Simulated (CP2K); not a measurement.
# GFN1-xTB run of CH5BO2 (SMILES OBCO)

What is the vertical ionisation energy of CH5BO2 at GFN1-xTB? 

The calculation is run with CP2K 2026.2.

1 further run of the same task is left out (set aside as unsound or not needed).

## (1) Starting point

CH5BO2 has 9 atoms, charge 0, and is taken as a singlet. SMILES: `OBCO`. The coordinates come from a GFN2-xTB relaxation. This is one conformer, not always the lowest.

Bond lengths: O1–B2 1.330 Å, B2–C3 1.593 Å, C3–O4 1.425 Å, O1–H5 0.958 Å, B2–H6 1.184 Å, C3–H7 1.103 Å, C3–H8 1.093 Å, O4–H9 0.962 Å. Some angles: O1–B2–C3 117.2°, B2–C3–O4 116.1°, O1–B2–H6 122.3°, C3–B2–H6 120.5°, B2–O1–H5 118.1°, B2–C3–H7 109.5°, B2–C3–H8 111.1°, O4–C3–H7 108.9°, O4–C3–H8 105.1°, C3–O4–H9 108.7°.

## (2) Energy and gradient at GFN1-xTB

Input file run.inp:

```
&GLOBAL
  PROJECT run
  RUN_TYPE ENERGY_FORCE
  PRINT_LEVEL MEDIUM
&END GLOBAL

&FORCE_EVAL
  METHOD Quickstep
  &DFT
    &QS
      METHOD XTB
      EPS_DEFAULT 1.0E-10
      &XTB
        GFN_TYPE TBLITE
        &TBLITE
          METHOD GFN1
        &END TBLITE
        CHECK_ATOMIC_CHARGES F
      &END XTB
    &END QS
    &POISSON
      PERIODIC NONE
      POISSON_SOLVER ANALYTIC
    &END POISSON
    &SCF
      SCF_GUESS ATOMIC
      EPS_SCF 1.0E-06
      MAX_SCF 150
      ADDED_MOS 8
      &DIAGONALIZATION
        ALGORITHM STANDARD
      &END DIAGONALIZATION
      &MIXING
        METHOD DIRECT_P_MIXING
        ALPHA 0.4
      &END MIXING
      &SMEAR ON
        METHOD FERMI_DIRAC
        ELECTRONIC_TEMPERATURE [K] 300
      &END SMEAR
    &END SCF
    &PRINT
      &MOMENTS
        PERIODIC F
        REFERENCE COM
        MAX_MOMENT 1
      &END MOMENTS
      &MO ON
        ENERGIES T
        OCCUPATION_NUMBERS T
        NDIGITS 6
        &EACH
          QS_SCF 0
        &END EACH
        ADD_LAST NUMERIC
      &END MO
      &HIRSHFELD OFF
      &END HIRSHFELD
    &END PRINT
  &END DFT
  ! atoms, cell and kinds
  &SUBSYS
    &CELL
      ABC 17.7 19.2 20
      PERIODIC NONE
    &END CELL
    &COORD
      O     -0.100640     0.844370    -1.648120
      B     -0.086800     0.672180    -0.329100
      C      0.206260    -0.797820     0.209380
      O      0.347830    -0.931790     1.620890
      H     -0.288220     1.720440    -1.986120
      H     -0.306570     1.556340     0.427610
      H     -0.587210    -1.481340    -0.136450
      H      1.136790    -1.191720    -0.208270
      H     -0.321440    -0.390670     2.050170
    &END COORD
    &TOPOLOGY
      &CENTER_COORDINATES
      &END CENTER_COORDINATES
    &END TOPOLOGY
  &END SUBSYS
  &PRINT
    &FORCES ON
    &END FORCES
  &END PRINT
&END FORCE_EVAL
```

Started as:

```
$ OMP_NUM_THREADS=1 cp2k.psmp run.inp > run.out
```

The program printed:

```text
CP2K| version string:                                       CP2K version 2026.2
[...]
 GLOBAL| Method name                                                        CP2K
[...]
 GLOBAL| Run type                                                   ENERGY_FORCE
[...]
                             - Atoms:                                          9
[...]
                             - Spherical basis functions:                     26
[...]
 Number of electrons:                                                         24
[...]
  *** SCF run converged in    12 steps ***
[...]
  Fermi energy:                                                -0.25512854806006
[...]
 TB_DIPOLE| Moment [Debye]         -1.41669320       2.26565522      -1.14751742
 TB_DIPOLE| Derivative [a.u.]       0.00000000       0.00000000       0.00000000
[...]
 ENERGY| Total FORCE_EVAL ( QS ) energy [hartree]            -15.638903516062639
 FORCES| Atomic forces [hartree/bohr]
 FORCES|   Atom     x               y               z               |f|
 FORCES|      1 -7.80319545E-05  4.46265818E-04 -1.49175475E-02   1.49244251E-02
 FORCES|      2  3.05819708E-03 -1.43464634E-02  1.82582077E-02   2.34208397E-02
 FORCES|      3  1.02120129E-03 -1.15562067E-03 -4.98683903E-04   1.62080129E-03
 FORCES|      4 -1.01481044E-03  4.15999946E-03 -2.36606782E-03   4.89220938E-03
 FORCES|      5 -4.40767434E-04  2.61806972E-03 -1.93131485E-03   3.28306899E-03
 FORCES|      6 -1.43979883E-03  6.56884717E-03  3.52727086E-03   7.59370881E-03
 FORCES|      7 -1.72326490E-03  1.39551401E-04 -2.04568308E-03   2.67842039E-03
 FORCES|      8  2.19279172E-03  4.26794785E-04 -3.54978301E-03   4.19421611E-03
 FORCES|      9 -1.57551652E-03  1.14255571E-03  3.52360153E-03   4.02535136E-03
 FORCES| Sum     1.67400815E-16  8.32667268E-17 -1.19695920E-16
 FORCES| Total atomic force                                       2.21998860E-16
[...]
```

It took 0.4 s on 1 thread of Arm Neoverse N1, shared host; peak memory 0.14 GiB.

## (3) The doublet cation at the same level

Input file mol.inp:

```
&FORCE_EVAL
  METHOD QS
  &DFT
    CHARGE 1
    MULTIPLICITY 2
    UKS T
    &QS
      METHOD XTB
      EPS_DEFAULT 1.0E-10
      &XTB
        GFN_TYPE TBLITE
        &TBLITE
          METHOD GFN1
        &END
        CHECK_ATOMIC_CHARGES F
      &END
    &END
    &POISSON
      PERIODIC NONE
      POISSON_SOLVER ANALYTIC
    &END
    &SCF
      SCF_GUESS ATOMIC
      EPS_SCF 1.0E-06
      MAX_SCF 150
      ADDED_MOS 4
      &DIAGONALIZATION
        ALGORITHM STANDARD
      &END
      &MIXING
        METHOD DIRECT_P_MIXING
        ALPHA 0.4
      &END
      &SMEAR ON
        METHOD FERMI_DIRAC
        ELECTRONIC_TEMPERATURE [K] 300
      &END
    &END
    &PRINT
      &MOMENTS
        PERIODIC F
        REFERENCE COM
        MAX_MOMENT 1
      &END
      &MO ON
        ENERGIES T
        OCCUPATION_NUMBERS T
        NDIGITS 6
        &EACH
          QS_SCF 0
        &END
        ADD_LAST NUMERIC
      &END
      &HIRSHFELD OFF
      &END
    &END
  &END
  &SUBSYS
    &CELL
      ABC [angstrom] 17.7 19.2 20
      PERIODIC NONE
    &END
    &COORD
      O     -0.100640     0.844370    -1.648120
      B     -0.086800     0.672180    -0.329100
      C      0.206260    -0.797820     0.209380
      O      0.347830    -0.931790     1.620890
      H     -0.288220     1.720440    -1.986120
      H     -0.306570     1.556340     0.427610
      H     -0.587210    -1.481340    -0.136450
      H      1.136790    -1.191720    -0.208270
      H     -0.321440    -0.390670     2.050170
    &END
    &TOPOLOGY
      &CENTER_COORDINATES
      &END
    &END
  &END
  &PRINT
    &FORCES ON
    &END
  &END
&END

&GLOBAL
  PROJECT mol
  RUN_TYPE ENERGY_FORCE
  PRINT_LEVEL MEDIUM
&END
```

Started as:

```
$ OMP_NUM_THREADS=1 cp2k.psmp -i mol.inp -o mol.out
```

The program printed:

```text
CP2K| version string:                                       CP2K version 2026.2
[...]
 GLOBAL| Method name                                                        CP2K
[...]
 GLOBAL| Run type                                                   ENERGY_FORCE
[...]
                             - Atoms:                                          9
[...]
                             - Spherical basis functions:                     26
[...]
 Number of electrons:                                                         12
[...]
  *** SCF run converged in    17 steps ***
[...]
  Fermi energy:                                                -0.69030316211464
[...]
 TB_DIPOLE| Moment [Debye]         -1.97959044       2.81338966      -0.48419459
 TB_DIPOLE| Derivative [a.u.]       0.00000000       0.00000000       0.00000000
[...]
 ENERGY| Total FORCE_EVAL ( QS ) energy [hartree]            -15.082237775777788
 FORCES| Atomic forces [hartree/bohr]
 FORCES|   Atom     x               y               z               |f|
 FORCES|      1 -6.81509879E-04 -5.56657600E-03  3.69222188E-02   3.73457021E-02
 FORCES|      2 -3.62401359E-03  4.24438988E-03 -4.44557010E-02   4.48046613E-02
 FORCES|      3  1.66554145E-02 -2.80154147E-02  5.48213955E-02   6.37781443E-02
 FORCES|      4 -1.60306941E-03  1.38221372E-02 -5.12047187E-02   5.30617049E-02
 FORCES|      5  2.60470386E-04  5.49931577E-03 -1.22688250E-02   1.34474677E-02
 FORCES|      6  1.22888892E-03  5.74166853E-04  9.25704128E-03   9.35588846E-03
 FORCES|      7 -9.29183984E-03  9.57960799E-03 -2.64104404E-03   1.36044952E-02
 FORCES|      8  5.09129457E-03  4.46579201E-03 -4.02321358E-03   7.87723468E-03
 FORCES|      9 -8.03563563E-03 -4.60341902E-03  1.35928468E-02   1.64477473E-02
 FORCES| Sum    -1.35308431E-16 -8.41340886E-17 -3.22658567E-16
 FORCES| Total atomic force                                       3.59854786E-16
[...]
```

Wall time 0.44 s (1 thread of Arm Neoverse N1, shared host); peak memory 0.14 GiB.

## (4) Outcome

At GFN1-xTB:

| quantity | value |
| --- | --- |
| singlet CH5BO2: total energy | -15.63890 Eh |
| singlet CH5BO2: dipole moment (from atomic charges alone) | 2.91 D |
| singlet CH5BO2: HOMO energy | -11.67 eV |
| singlet CH5BO2: LUMO energy | -6.05 eV |
| singlet CH5BO2: HOMO–LUMO gap | 5.62 eV |
| singlet CH5BO2: largest force on an atom | 1.204 eV/Å |
| doublet cation: total energy | -15.08224 Eh |
| doublet cation: HOMO energy (highest over α and β) | -18.96 eV |
| doublet cation: LUMO energy (lowest over α and β) | -18.61 eV |
| doublet cation: largest force on an atom | 3.280 eV/Å |
| vertical ionisation energy (to the doublet cation) | 15.148 eV |

Removing an electron at fixed nuclei costs 15.15 eV (349 kcal/mol). The largest force (singlet CH5BO2) is 1.20 eV/Å: the shape isn't a stationary point for this species at this level. No empirical shift is applied, and without it xTB methods put this difference several eV too high. The dipole (singlet CH5BO2) comes from point charges on the atoms alone, without atomic dipoles, so it is partial.
